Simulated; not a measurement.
# Zn3As: a trial structure relaxed

Aim: relax Zn3As from this start, Cu3Au (L1_2) type (Pm-3m, No. 221), and see where it ends.

Program: an electronic-structure code. Level of theory: DFT r2SCAN, scalar-relativistic, plane waves, PAW. These are calculated values, not measurements.

## (1) The structure to begin with

It takes space group Pm-3m (No. 221, cubic). Conventional cell: a = 3.949 Å, b = 3.949 Å, c = 3.949 Å, α = 90.00°, β = 90.00°, γ = 90.00°. Around Zn (site symmetry 4/mmm) lie 8 Zn at 2.79 Å and 4 As at 2.79 Å. As (site symmetry m-3m) is surrounded by 12 Zn at 2.79 Å.

As a file:

```
CELL_PARAMETERS angstrom
3.94921 0.00000 0.00000
0.00000 3.94921 0.00000
0.00000 0.00000 3.94921
ATOMIC_POSITIONS crystal
Zn 0.00000 0.50000 0.50000
Zn 0.50000 0.00000 0.50000
Zn 0.50000 0.50000 0.00000
As 0.00000 0.00000 0.00000
```

## (2) Probe: one point at the start

Contents of input.yaml:

```yaml
crystal:
  lattice:
    - [3.9492104158, 0.0, 0.0]
    - [0.0, 3.9492104158, 0.0]
    - [0.0, 0.0, 3.9492104158]
  atoms:
    - { symbol: Zn, position: [0.0, 0.5, 0.5] }
    - { symbol: Zn, position: [0.5, 0.0, 0.5] }
    - { symbol: Zn, position: [0.5, 0.5, 0.0] }
    - { symbol: As, position: [0.0, 0.0, 0.0] }
basis:
  ecutwfc: 500
kpoints:
  mp_grid: { grid: [4, 4, 4] }
hamiltonian:
  xc: r2scan
scf:
  occupations: { method: gaussian, width: 0.1 }
  lower_state_search: "off"
output:
  forces: true
  stress: true
  eigenvalues: true
```

Started as:

```console
dft run input.yaml --threads 1 --pin off --max-ram 2560MiB --backend cpu --events-out ev --progress --plain --runs-dir out
```

The program printed (excerpt; [...] marks lines left out):

```text
Warning: RAYON_NUM_THREADS=1 ignored (pool sized by the plan → 1); use --threads N
[...]
Pseudopotentials: kind: paw
Pseudopotential: Zn, paw, valence charge 12, recommended cutoff 500 eV (meta_gga), Zn.paw
Pseudopotential: As, paw, valence charge 15, recommended cutoff 500 eV (meta_gga), As.paw
Functional definition: r2SCAN
[...]
Crystal: 4 atoms, lattice volume = 61.593 Å³
Basis set: ecut = 500 eV, 1551 PW (Γ), exchange–correlation on 120×120×120 points (64 copies of the dense FFT grid, shifted against one another)
Bands: 31, of which v1, the nominal top of the filled ones, is band 26 counted from 1 (25 counted from 0)
Symmetry: 48 space group operations
Space group: Pm-3m (ITA 221), of the structure as read, at distance tolerance 3.9e-5 Å
k-points: 10 of 64
[...]
SCF iter   1: F=-14840.766123 eV  HF=-14840.880831 eV  |F-HF|=1.15e-1  |Δ(HF+E_count)|=         —  Δρ=2.14e-2  dr2=1.43e-1  dr2_τ=3.77e-3  ethr=1.77e-3  ⟨swp⟩=6.6  Hψ=1464  notcnv=0
[...]
SCF iter   9: F=-14840.874878 eV  HF=-14840.874878 eV  |F-HF|=4.26e-10  |Δ(HF+E_count)|=   5.68e-9  Δρ=2.22e-6  dr2=2.84e-9  dr2_τ=2.15e-11  ethr=1.96e-10  ⟨swp⟩=3.2  Hψ=1360  notcnv=0
[...]
SCF converged after 9 iterations
Free energy (F): -14840.874878 eV
[...]
E sigma→0 (E₀):  -14840.867614 eV
Entropy (-TS):   -0.014528 eV (-3.632 meV/atom)
Fermi energy:    12.032734 eV
[...]
--- Forces (eV/Å), atoms counted from 1 ---
  atom   1  Zn     0.00000000     0.00000000     0.00000000
  atom   2  Zn    -0.00000000    -0.00000000    -0.00000000
  atom   3  Zn    -0.00000000     0.00000000     0.00000000
  atom   4  As    -0.00000000    -0.00000000     0.00000000
[...]
--- Stress (GPa, compression-positive) ---
        3.984341      -0.000000       0.000000
        0.000000       3.984341       0.000000
        0.000000       0.000000       3.984341
  P = ⅓ Tr σ = 3.9843 GPa (39.843 kbar)
--- Band table (eV; the first three rows and the last of 10) ---
[...]
```

Wall time 9.3 s (1 thread of Intel Xeon Platinum 8259CL at 2.50GHz (Skylake/Cascade Lake), shared host); peak memory 0.49 GiB.

Read-out: pressure 4.0 GPa, largest force 0.00 eV/Å, gap on this mesh none (metal). The gap decides the next run's mesh: 12×12×12 points.

## (3) The relaxation

Edit input.yaml of step 2 so:

```diff
@@ -13,3 +13,3 @@
 kpoints:
-  mp_grid: { grid: [4, 4, 4] }
+  mp_grid: { grid: [12, 12, 12] }
 hamiltonian:
@@ -18,3 +18,2 @@
   occupations: { method: gaussian, width: 0.1 }
-  lower_state_search: "off"
 output:
@@ -23 +22,6 @@
   eigenvalues: true
+relax:
+  adjacent_minimum: "off"
+  f_tol: 0.01
+  max_steps: 80
+  cell: { stress_tol: 0.05 }
```

Started as:

```console
dft run input.yaml --threads 1 --pin off --max-ram 2560MiB --backend cpu --events-out ev --progress --plain --runs-dir out
```

The program printed:

```text
Warning: RAYON_NUM_THREADS=1 ignored (pool sized by the plan → 1); use --threads N
Engine: dft, x86_64-unknown-linux-gnu
[... 4 set-up lines as earlier in the session ...]
  parameter k0 = 0.174
  parameter k1 = 0.065
  parameter a1 = 4.9479
  exchange = r2scan_x(k0 = k0, k1 = k1, a1 = a1)
  correlation = r2scan_c
Crystal: 4 atoms, lattice volume = 61.593 Å³
Basis set: ecut = 500 eV, 1551 PW (Γ), exchange–correlation on 120×120×120 points (64 copies of the dense FFT grid, shifted against one another)
Bands: 31, of which v1, the nominal top of the filled ones, is band 26 counted from 1 (25 counted from 0)
[... 2 set-up lines as earlier in the session ...]
k-points: 84 of 1728
Non-local potential: Zn, projectors of the file, l = 0: 2, l = 1: 2, l = 2: 3, l = 3: 1
Non-local potential: As, projectors of the file, l = 0: 2, l = 1: 2, l = 2: 3, l = 3: 1
PAW form: soft (Blöchl's): semilocal exchange-correlation on the pseudo side does not see the compensation charge
PAW frozen core: Zn, regenerated for the run's functional (the file was generated under x = pbe(κ = 0.804, μ = 0.2195149727645171), c = pbe(β = 0.06672455060314922))
PAW frozen core: As, regenerated for the run's functional (the file was generated under x = pbe(κ = 0.804, μ = 0.2195149727645171), c = pbe(β = 0.06672455060314922))
PAW one-centre angular grid: Zn, 590 points (default); XC on 261 of its mesh's 2673 points in the sphere
PAW one-centre angular grid: As, 590 points (default); XC on 160 Gauss nodes
Initial density: superposition of atomic densities (neutral atoms: chi_scale 0, normalization atom), corrected by the library's trained network
Initial wavefunctions: pseudopotential atomic-orbital guess
Functional: x = r2scan, c = r2scan; τ floored in thin density (d = 2e-4 eV/Å³)
SCF iter   1: F=—  HF=-14840.916601 eV  |F-HF|=—  |Δ(HF+E_count)|=         —  Δρ=2.11e-2  dr2=1.40e-1  dr2_τ=3.44e-3  ethr=1.77e-3  ⟨swp⟩=6.4  Hψ=11987  notcnv=0
preconditioner: auto → Kerker (q_TF=auto, 2.644 Å⁻¹)  [metal: Δε(μ)=0.109 eV  Ē_g=11.482 eV  σ=0.100 eV  W_gap=0.46  n_scr=18 (ndim 8)  ℏωp=30.3 eV  f_vac=0.000  D(μ)=0.74/eV (n_scr^D=0)]
SCF iter   2: F=—  HF=-14840.906057 eV  |F-HF|=—  |Δ(HF+E_count)|=   1.05e-2  Δρ=2.28e-3  dr2=2.85e-3  dr2_τ=6.14e-4  ethr=2.74e-4  ⟨swp⟩=2.0  Hψ=5298  notcnv=0  defer=80
SCF iter   3: F=—  HF=-14840.902535 eV  |F-HF|=—  |Δ(HF+E_count)|=   3.52e-3  Δρ=4.28e-3  dr2=7.21e-3  dr2_τ=1.13e-5  ethr=5.59e-6  ⟨swp⟩=2.0  Hψ=4339  notcnv=0  defer=80
SCF iter   4: F=—  HF=-14840.901491 eV  |F-HF|=—  |Δ(HF+E_count)|=   1.04e-3  Δρ=1.20e-3  dr2=8.09e-4  dr2_τ=5.74e-6  ethr=5.59e-6  ⟨swp⟩=2.0  Hψ=4201  notcnv=0  defer=80
SCF iter   5: F=—  HF=-14840.901540 eV  |F-HF|=—  |Δ(HF+E_count)|=   4.88e-5  Δρ=4.14e-4  dr2=1.28e-4  dr2_τ=1.17e-6  ethr=1.59e-6  ⟨swp⟩=2.0  Hψ=4627  notcnv=0  defer=80
SCF iter   6: F=—  HF=-14840.901655 eV  |F-HF|=—  |Δ(HF+E_count)|=   1.15e-4  Δρ=2.27e-4  dr2=3.94e-5  dr2_τ=1.92e-7  ethr=2.51e-7  ⟨swp⟩=2.1  Hψ=4363  notcnv=0  defer=80
SCF iter   7: F=—  HF=-14840.901687 eV  |F-HF|=—  |Δ(HF+E_count)|=   3.23e-5  Δρ=4.31e-5  dr2=1.52e-6  dr2_τ=2.95e-8  ethr=7.73e-8  ⟨swp⟩=2.0  Hψ=4258  notcnv=0  defer=80
SCF iter   8: F=—  HF=-14840.901688 eV  |F-HF|=—  |Δ(HF+E_count)|=   9.30e-7  Δρ=2.20e-5  dr2=3.77e-7  dr2_τ=1.65e-9  ethr=2.99e-9  ⟨swp⟩=2.0  Hψ=4666  notcnv=0  defer=80
SCF iter   9: F=-14840.901688 eV  HF=-14840.901688 eV  |F-HF|=2.12e-8  |Δ(HF+E_count)|=   3.44e-8  Δρ=4.73e-6  dr2=2.81e-8  dr2_τ=6.49e-11  ethr=1.96e-10  ⟨swp⟩=7.8  Hψ=11462  notcnv=0
SCF 1 converged in 9 iterations: F = -14840.901688 eV  dr2 = 2.81e-8
relax step   1: F+E_penalty+E_count = -14840.90168805 eV  Δ(F+E_penalty+E_count) = +0.000e0 eV  max|allowed force component| = 3.001e-29 eV/Å  Δτ_max = 0.0000 Å  P = +3.653 GPa  Ω = 61.593 Å³  (9 SCF iters, dr2 threshold 1.00e-7 eV, accepted)
Crystal: 4 atoms, lattice volume = 64.276 Å³
Basis set: ecut = 500 eV, 1647 PW (Γ), exchange–correlation on 120×120×120 points (64 copies of the dense FFT grid, shifted against one another)
Initial density: handed on by an earlier stage of this run
Initial wavefunctions: those handed on with the density
iter 1 solved again at ethr=1.27e-5 eV; its pass at ethr=3.10e-3 eV (dr2=6.48e-3 eV) is discarded
SCF iter   1: F=—  HF=-14840.880239 eV  |F-HF|=—  |Δ(HF+E_count)|=         —  Δρ=3.07e-3  dr2=6.69e-3  dr2_τ=9.70e-3  ethr=1.27e-5  ⟨swp⟩=2.0  Hψ=15194  notcnv=0
preconditioner: auto → Kerker (q_TF=auto, 2.625 Å⁻¹)  [metal: Δε(μ)=0.027 eV  Ē_g=11.031 eV  σ=0.100 eV  W_gap=0.15  n_scr=18 (ndim 8)  ℏωp=29.7 eV  f_vac=0.000  D(μ)=1.05/eV (n_scr^D=6)]
SCF iter   2: F=—  HF=-14840.928163 eV  |F-HF|=—  |Δ(HF+E_count)|=   4.79e-2  Δρ=6.31e-4  dr2=2.40e-4  dr2_τ=3.49e-5  ethr=1.27e-5  ⟨swp⟩=2.0  Hψ=4770  notcnv=0
SCF iter   3: F=—  HF=-14840.928146 eV  |F-HF|=—  |Δ(HF+E_count)|=   1.71e-5  Δρ=5.36e-4  dr2=1.86e-4  dr2_τ=6.69e-7  ethr=4.71e-7  ⟨swp⟩=2.0  Hψ=4677  notcnv=0
SCF iter   4: F=—  HF=-14840.928163 eV  |F-HF|=—  |Δ(HF+E_count)|=   1.73e-5  Δρ=3.04e-4  dr2=6.54e-5  dr2_τ=4.63e-7  ethr=3.66e-7  ⟨swp⟩=2.0  Hψ=4330  notcnv=0
SCF iter   5: F=—  HF=-14840.928188 eV  |F-HF|=—  |Δ(HF+E_count)|=   2.51e-5  Δρ=9.40e-5  dr2=7.83e-6  dr2_τ=8.42e-8  ethr=1.28e-7  ⟨swp⟩=2.0  Hψ=4728  notcnv=0
SCF iter   6: F=—  HF=-14840.928190 eV  |F-HF|=—  |Δ(HF+E_count)|=   1.32e-6  Δρ=8.43e-5  dr2=3.74e-6  dr2_τ=1.32e-8  ethr=1.54e-8  ⟨swp⟩=2.0  Hψ=4756  notcnv=0
SCF iter   7: F=-14840.928191 eV  HF=-14840.928191 eV  |F-HF|=1.50e-7  |Δ(HF+E_count)|=   1.04e-6  Δρ=1.83e-5  dr2=3.61e-7  dr2_τ=1.99e-9  ethr=7.84e-10  ⟨swp⟩=3.4  Hψ=11631  notcnv=0
SCF 2 converged in 7 iterations: F = -14840.928191 eV  dr2 = 3.61e-7
relax step   2: F+E_penalty+E_count = -14840.92819074 eV  Δ(F+E_penalty+E_count) = -2.650e-2 eV  max|allowed force component| = 9.014e-30 eV/Å  Δτ_max = 0.0000 Å  P = -0.246 GPa  Ω = 64.276 Å³  energy of the carried Pulay correction = -7.140e-4 eV  (7 SCF iters, dr2 threshold 4.00e-7 eV, accepted)
Crystal: 4 atoms, lattice volume = 64.100 Å³
iter 1 solved again at ethr=7.77e-8 eV; its pass at ethr=3.10e-3 eV (dr2=3.96e-5 eV) is discarded
SCF iter   1: F=—  HF=-14840.928194 eV  |F-HF|=—  |Δ(HF+E_count)|=         —  Δρ=1.89e-4  dr2=2.53e-5  dr2_τ=3.85e-5  ethr=7.77e-8  ⟨swp⟩=2.0  Hψ=12709  notcnv=0
preconditioner: auto → Kerker (q_TF=auto, 2.626 Å⁻¹)  [metal: Δε(μ)=0.046 eV  Ē_g=11.014 eV  σ=0.100 eV  W_gap=0.25  n_scr=18 (ndim 8)  ℏωp=29.7 eV  f_vac=0.000  D(μ)=0.98/eV (n_scr^D=6)]
SCF iter   2: F=—  HF=-14840.928381 eV  |F-HF|=—  |Δ(HF+E_count)|=   1.87e-4  Δρ=3.47e-5  dr2=5.36e-7  dr2_τ=1.21e-7  ethr=4.97e-8  ⟨swp⟩=2.0  Hψ=4340  notcnv=0
SCF iter   3: F=—  HF=-14840.928381 eV  |F-HF|=—  |Δ(HF+E_count)|=   1.68e-9  Δρ=2.82e-5  dr2=4.50e-7  dr2_τ=2.06e-9  ethr=2.96e-10  ⟨swp⟩=6.3  Hψ=13723  notcnv=0
SCF iter   4: F=-14840.928381 eV  HF=-14840.928381 eV  |F-HF|=2.72e-8  |Δ(HF+E_count)|=   3.96e-8  Δρ=1.65e-5  dr2=1.45e-7  dr2_τ=1.60e-9  ethr=2.96e-10  ⟨swp⟩=3.0  Hψ=11467  notcnv=0
SCF 3 converged in 4 iterations: F = -14840.928381 eV  dr2 = 1.45e-7
relax step   3: F+E_penalty+E_count = -14840.92838081 eV  Δ(F+E_penalty+E_count) = -1.901e-4 eV  max|allowed force component| = 4.536e-30 eV/Å  Δτ_max = 0.0000 Å  P = -0.017 GPa  Ω = 64.100 Å³  energy of the carried Pulay correction = -6.681e-4 eV  (4 SCF iters, dr2 threshold 1.51e-7 eV, accepted)
Initial wavefunctions: pseudopotential atomic-orbital guess (no wavefunctions were taken with the density)
iter 1 solved again at ethr=3.04e-8 eV; its pass at ethr=3.10e-3 eV (dr2=1.55e-5 eV) is discarded
SCF iter   1: F=—  HF=-14840.928748 eV  |F-HF|=—  |Δ(HF+E_count)|=         —  Δρ=2.76e-4  dr2=1.64e-6  dr2_τ=3.83e-7  ethr=3.04e-8  ⟨swp⟩=2.6  Hψ=17521  notcnv=0
preconditioner: auto → Kerker (q_TF=auto, 2.626 Å⁻¹)  [metal: Δε(μ)=0.047 eV  Ē_g=11.016 eV  σ=0.100 eV  W_gap=0.26  n_scr=18 (ndim 8)  ℏωp=29.7 eV  f_vac=0.000  D(μ)=0.98/eV (n_scr^D=6)]
SCF iter   2: F=—  HF=-14840.929070 eV  |F-HF|=—  |Δ(HF+E_count)|=   3.22e-4  Δρ=1.53e-4  dr2=1.58e-6  dr2_τ=2.00e-6  ethr=3.21e-9  ⟨swp⟩=2.0  Hψ=4379  notcnv=0
SCF iter   3: F=—  HF=-14840.929183 eV  |F-HF|=—  |Δ(HF+E_count)|=   1.12e-4  Δρ=3.87e-5  dr2=3.83e-8  dr2_τ=1.54e-7  ethr=3.09e-9  ⟨swp⟩=2.0  Hψ=4309  notcnv=0
SCF iter   4: F=—  HF=-14840.929191 eV  |F-HF|=—  |Δ(HF+E_count)|=   8.89e-6  Δρ=7.19e-6  dr2=9.52e-9  dr2_τ=3.78e-9  ethr=7.50e-11  ⟨swp⟩=2.0  Hψ=4410  notcnv=0
SCF iter   5: F=—  HF=-14840.929192 eV  |F-HF|=—  |Δ(HF+E_count)|=   2.27e-7  Δρ=2.03e-6  dr2=2.37e-9  dr2_τ=3.00e-11  ethr=1.87e-11  ⟨swp⟩=2.0  Hψ=4754  notcnv=0
SCF iter   6: F=—  HF=-14840.929192 eV  |F-HF|=—  |Δ(HF+E_count)|=   7.05e-9  Δρ=1.55e-6  dr2=8.39e-10  dr2_τ=1.66e-10  ethr=4.65e-12  ⟨swp⟩=2.0  Hψ=4757  notcnv=0
SCF iter   7: F=—  HF=-14840.929192 eV  |F-HF|=—  |Δ(HF+E_count)|=   1.03e-8  Δρ=5.04e-7  dr2=1.55e-10  dr2_τ=1.43e-12  ethr=1.65e-12  ⟨swp⟩=2.0  Hψ=4757  notcnv=0
SCF iter   8: F=-14840.929192 eV  HF=-14840.929192 eV  |F-HF|=9.09e-12  |Δ(HF+E_count)|=  1.29e-10  Δρ=1.07e-7  dr2=1.34e-11  dr2_τ=1.93e-13  ethr=1.00e-12  ⟨swp⟩=4.5  Hψ=9769  notcnv=0
SCF 4 converged in 8 iterations: F = -14840.929192 eV  dr2 = 1.34e-11
relax step   4: F+E_penalty+E_count = -14840.92919167 eV  Δ(F+E_penalty+E_count) = -8.109e-4 eV  max|allowed force component| = 7.322e-30 eV/Å  Δτ_max = 0.0000 Å  P = +0.001 GPa  Ω = 64.100 Å³  stress off target by 9.60e-4 GPa  SCF on the basis re-selected at this cell (its energy is not comparable with the rows above)  (8 SCF iters)
basis re-selected at this cell: Δ(F+E_penalty+E_count) = -8.109e-4 eV, ΔP = +0.018 GPa vs the last step (what re-selecting the basis moved, of the pressure what is left beyond the Pulay correction that the steps carried, after the strain that the cell walked since its last selection, with what the two solves' SCF thresholds leave and, on support functions, any second-order correction that the steps lacked; it is no measure of the basis error at this ecutwfc). This SCF's stress stands 9.60e-4 GPa from its target on what of the cell is left free (relax.cell.stress_tol is 5.00e-2 GPa) and its largest allowed force component is 7.32e-30 eV/Å (relax.f_tol is 1.00e-2 eV/Å): within both
SCF converged after 8 iterations
Free energy (F): -14840.929192 eV
Harris-Foulkes:  -14840.929192 eV  (|F-HF|=9.09e-12)
Internal energy: -14840.924270 eV  (E = F + TS)
E sigma→0 (E₀):  -14840.926731 eV
Entropy (-TS):   -0.004922 eV (-1.230 meV/atom)
Fermi energy:    11.777486 eV
--- Per-component energies (eV) ---
  E_band       = -70.248785
  E_kinetic    = 494.162461
  E_local      = -6054.491801  (includes V_loc(G=0)·N_el)
  E_nonlocal   = 1176.913571
  E_hartree    = 2772.828296
  E_xc         = -446.559851
  E_vxc        = -246.699014  (∫ρ·V_xc dr)
  E_paw        = -7390.973817  (= ΣΔE_a)
  E_vpaw       = -999.596088  (= ΣTr[D̂ρ^β])
  E_aug_tail   = -0.000140  (compensation charges beyond the density's cutoff)
  E_vtau       = 13.805593  (kinetic-family band-sum trace: ∫τ·v_τ [+ j·A + Jᵃ·Aᵃ] dr)
  E_ewald      = -5390.797725
  E_core_change = -2.005264  (= ΣΔE_core)
  E_smearing   = -0.004922  (= −TS)
  E_closure    = -0.000000  (closes the sum)
  Σ components = -14840.929192   (vs F -14840.929192, Δ=0.00e0)
--- Forces (eV/Å), atoms counted from 1 ---
  atom   1  Zn    -0.00000000    -0.00000000    -0.00000000
  atom   2  Zn     0.00000000    -0.00000000    -0.00000000
  atom   3  Zn     0.00000000    -0.00000000     0.00000000
  atom   4  As    -0.00000000     0.00000000     0.00000000
  max |Σ_I F_I| component: 1.70e-29 eV/Å
--- Stress (GPa, compression-positive) ---
        0.000960      -0.000000      -0.000000
       -0.000000       0.000960       0.000000
       -0.000000       0.000000       0.000960
  P = ⅓ Tr σ = 0.0010 GPa (0.010 kbar)
--- Band table (eV; the first three rows and the last of 84) ---
  k-point 0: bands = ["-25.2142", "-25.2142", "-25.2139", "-25.2139", "-25.2139", "-2.1142", "2.9006", "3.2908", "3.2908", "3.2908", "3.3995", "3.3995", "3.9161", "3.9161", "3.9161", "4.1346", "4.1346", "4.2628", "4.3599", "4.3599", "4.3599", "7.5886", "8.1003", "8.1003", "8.1003", "12.4183", "12.4183", "16.4647", "16.4647", "16.4647", "19.7492"]
  k-point 1: bands = ["-25.2142", "-25.2141", "-25.2140", "-25.2140", "-25.2139", "-2.0629", "2.9179", "3.2963", "3.2988", "3.2988", "3.3937", "3.4156", "3.9063", "3.9063", "3.9109", "4.1228", "4.1348", "4.2539", "4.3329", "4.3329", "4.3600", "6.8524", "8.1930", "8.1930", "8.5995", "12.4688", "12.7907", "16.2100", "16.2895", "16.2895", "19.2348"]
  k-point 2: bands = ["-25.2142", "-25.2140", "-25.2140", "-25.2139", "-25.2138", "-1.9139", "2.9642", "3.3118", "3.3218", "3.3218", "3.3686", "3.4615", "3.8796", "3.8796", "3.8962", "4.0887", "4.1351", "4.2280", "4.2613", "4.2613", "4.3600", "5.8586", "8.4576", "8.4576", "9.0281", "12.6223", "13.6536", "15.7251", "15.7251", "15.7720", "18.1980"]
  k-point 83: bands = ["-25.2148", "-25.2148", "-25.2148", "-25.2119", "-25.2119", "-0.1835", "3.2391", "3.2391", "3.2391", "3.6645", "3.6645", "3.6645", "3.9500", "3.9500", "3.9500", "4.0118", "4.0118", "4.2869", "4.2869", "4.2869", "4.5856", "6.3076", "6.3076", "6.3076", "8.4636", "9.3672", "9.3672", "9.3672", "20.8656", "20.8656", "20.8656"]
--- Relaxed structure (3 steps of the walk, 3 accepted, 1 SCFs on fresh bases) ---
  F+E_penalty+E_count = -14840.92919167 eV   max|allowed force component| = 7.322e-30 eV/Å   (the final SCF, on the basis selected at the relaxed cell)
  cell:  # Å, volume = 64.1004 Å³
    - [4.002090099466124, 8.405881736440123e-34, 7.703719777548943e-34]
    - [5.837975143923808e-34, 4.002090099466124, 0.0]
    - [-6.419766481290786e-34, 0.0, 4.002090099466124]
  atoms:
    - { symbol: Zn, position: [-1.5239833897388025e-36, 0.5, 0.5] }
    - { symbol: Zn, position: [0.5, 7.619916948781091e-37, 0.5] }
    - { symbol: Zn, position: [0.5, 0.5, -5.0799446324158374e-36] }
    - { symbol: As, position: [-3.403562903719792e-35, 2.793969547826954e-36, 3.04796677945093e-36] }
```

Run time: 1.7 min. Hardware: 1 thread of Intel Xeon Platinum 8259CL at 2.50GHz (Skylake/Cascade Lake), shared host; peak memory 0.65 GiB.

Relaxation path:

```csv
step,energy from step 1 (eV/cell),largest force component (eV/Å),pressure (GPa),volume (Å³)
1,0.0000,0.0000,3.65,61.59
2,-0.0265,0.0000,-0.25,64.28
3,-0.0267,0.0000,-0.02,64.10
4,-0.0275,0.0000,0.00,64.10
```

Step 1 is the start. Step 4 repeats the geometry before it on a plane-wave basis chosen anew for that cell, so its energy need not be comparable with the rows above.

|  | before | after | change |
| --- | --- | --- | --- |
| a (Å) | 3.949 | 4.002 | +1.3 % |
| b (Å) | 3.949 | 4.002 | +1.3 % |
| c (Å) | 3.949 | 4.002 | +1.3 % |
| volume (Å³/atom) | 15.40 | 16.03 | +4.1 % |
| shortest distance (Å) | 2.793 | 2.830 | +1.3 % |
| space group (0.01 Å) | Pm-3m | Pm-3m | same |

Forces and stress were held to the start's 48 operations: a distortion of lower symmetry was not tested.

## (4) The same system, input altered

Contents of input.yaml:

```yaml
crystal:
  lattice:
    - [4.0020900995, 0.0, 0.0]
    - [0.0, 4.0020900995, 0.0]
    - [0.0, 0.0, 4.0020900995]
  atoms:
    - { symbol: Zn, position: [0.0, 0.5, 0.5] }
    - { symbol: Zn, position: [0.5, 0.0, 0.5] }
    - { symbol: Zn, position: [0.5, 0.5, 0.0] }
    - { symbol: As, position: [0.0, 0.0, 0.0] }
basis:
  ecutwfc: 500
kpoints:
  mp_grid: { grid: [1, 1, 1] }
hamiltonian:
  xc: r2scan
scf:
  occupations: { method: gaussian, width: 0.1 }
  max_iter: 80
output:
  forces: true
  eigenvalues: true
  stress: true
```

Started as:

```console
dft run input.yaml --threads 1 --pin off --max-ram 2560MiB --backend cpu --events-out ev --progress --plain --runs-dir out
```

The program printed (excerpt; [...] marks lines left out):

```text
Warning: RAYON_NUM_THREADS=1 ignored (pool sized by the plan → 1); use --threads N
[...]
[... 4 set-up lines as earlier in the session ...]
[...]
Crystal: 4 atoms, lattice volume = 64.100 Å³
Basis set: ecut = 500 eV, 1647 PW (Γ), exchange–correlation on 120×120×120 points (64 copies of the dense FFT grid, shifted against one another)
Bands: 31, of which v1, the nominal top of the filled ones, is band 26 counted from 1 (25 counted from 0)
[... 1 set-up line as earlier in the session ...]
Space group: Pm-3m (ITA 221), of the structure as read, at distance tolerance 4.0e-5 Å
k-points: 1
[...]
SCF iter   1: F=—  HF=-14836.953689 eV  |F-HF|=—  |Δ(HF+E_count)|=         —  Δρ=2.85e-2  dr2=9.65e-1  dr2_τ=1.48e-2  ethr=1.77e-3  ⟨swp⟩=6.0  Hψ=134  notcnv=0
[...]
SCF iter   9: F=-14836.887712 eV  HF=-14836.887712 eV  |F-HF|=8.25e-9  |Δ(HF+E_count)|=   6.77e-7  Δρ=3.74e-6  dr2=1.41e-8  dr2_τ=1.12e-10  ethr=1.96e-10  ⟨swp⟩=6.0  Hψ=143  notcnv=0
[...]
SCF converged after 9 iterations
Free energy (F): -14836.887712 eV
[...]
E sigma→0 (E₀):  -14836.842772 eV
Entropy (-TS):   -0.089881 eV (-22.470 meV/atom)
Fermi energy:    12.386647 eV
[...]
--- Forces (eV/Å), atoms counted from 1 ---
  atom   1  Zn     0.00000000    -0.00000000     0.00000000
  atom   2  Zn    -0.00000000     0.00000000     0.00000000
  atom   3  Zn    -0.00000000    -0.00000000     0.00000000
  atom   4  As    -0.00000000     0.00000000    -0.00000000
[...]
--- Stress (GPa, compression-positive) ---
       10.651490       0.000000       0.000000
        0.000000      10.651490       0.000000
        0.000000       0.000000      10.651490
  P = ⅓ Tr σ = 10.6515 GPa (106.515 kbar)
--- Band table (eV) ---
[...]
```

Run time: 3.9 s. Hardware: 1 thread of Intel Xeon Platinum 8259CL at 2.50GHz (Skylake/Cascade Lake), shared host; peak memory 0.45 GiB.

## (5) A look at that input

This run ends as converged. Convergence says nothing about whether the input makes sense.

The suspect setting: kpoints.mp_grid.grid is [1, 1, 1]. The zone is sampled at a single point, which suits only large cells or molecules.

To undo it: set kpoints.mp_grid.grid to [12, 12, 12].

```
    run     ending  energy change  pressure (GPa)  gap (eV)  force (eV/Å)  cycles     time
 step 3  converged              0             0.0      0.00          0.00       -  1.7 min
altered  converged  +1.01 eV/atom            10.7      0.00          0.00       9    3.9 s
```

Changing the k-point mesh moves the energy by +1.01 eV/atom, and the pressure goes from 0.0 to 10.7 GPa. The energy is not variational in the mesh, so the sign tells nothing.

(Part 1 of 2 ends here.)
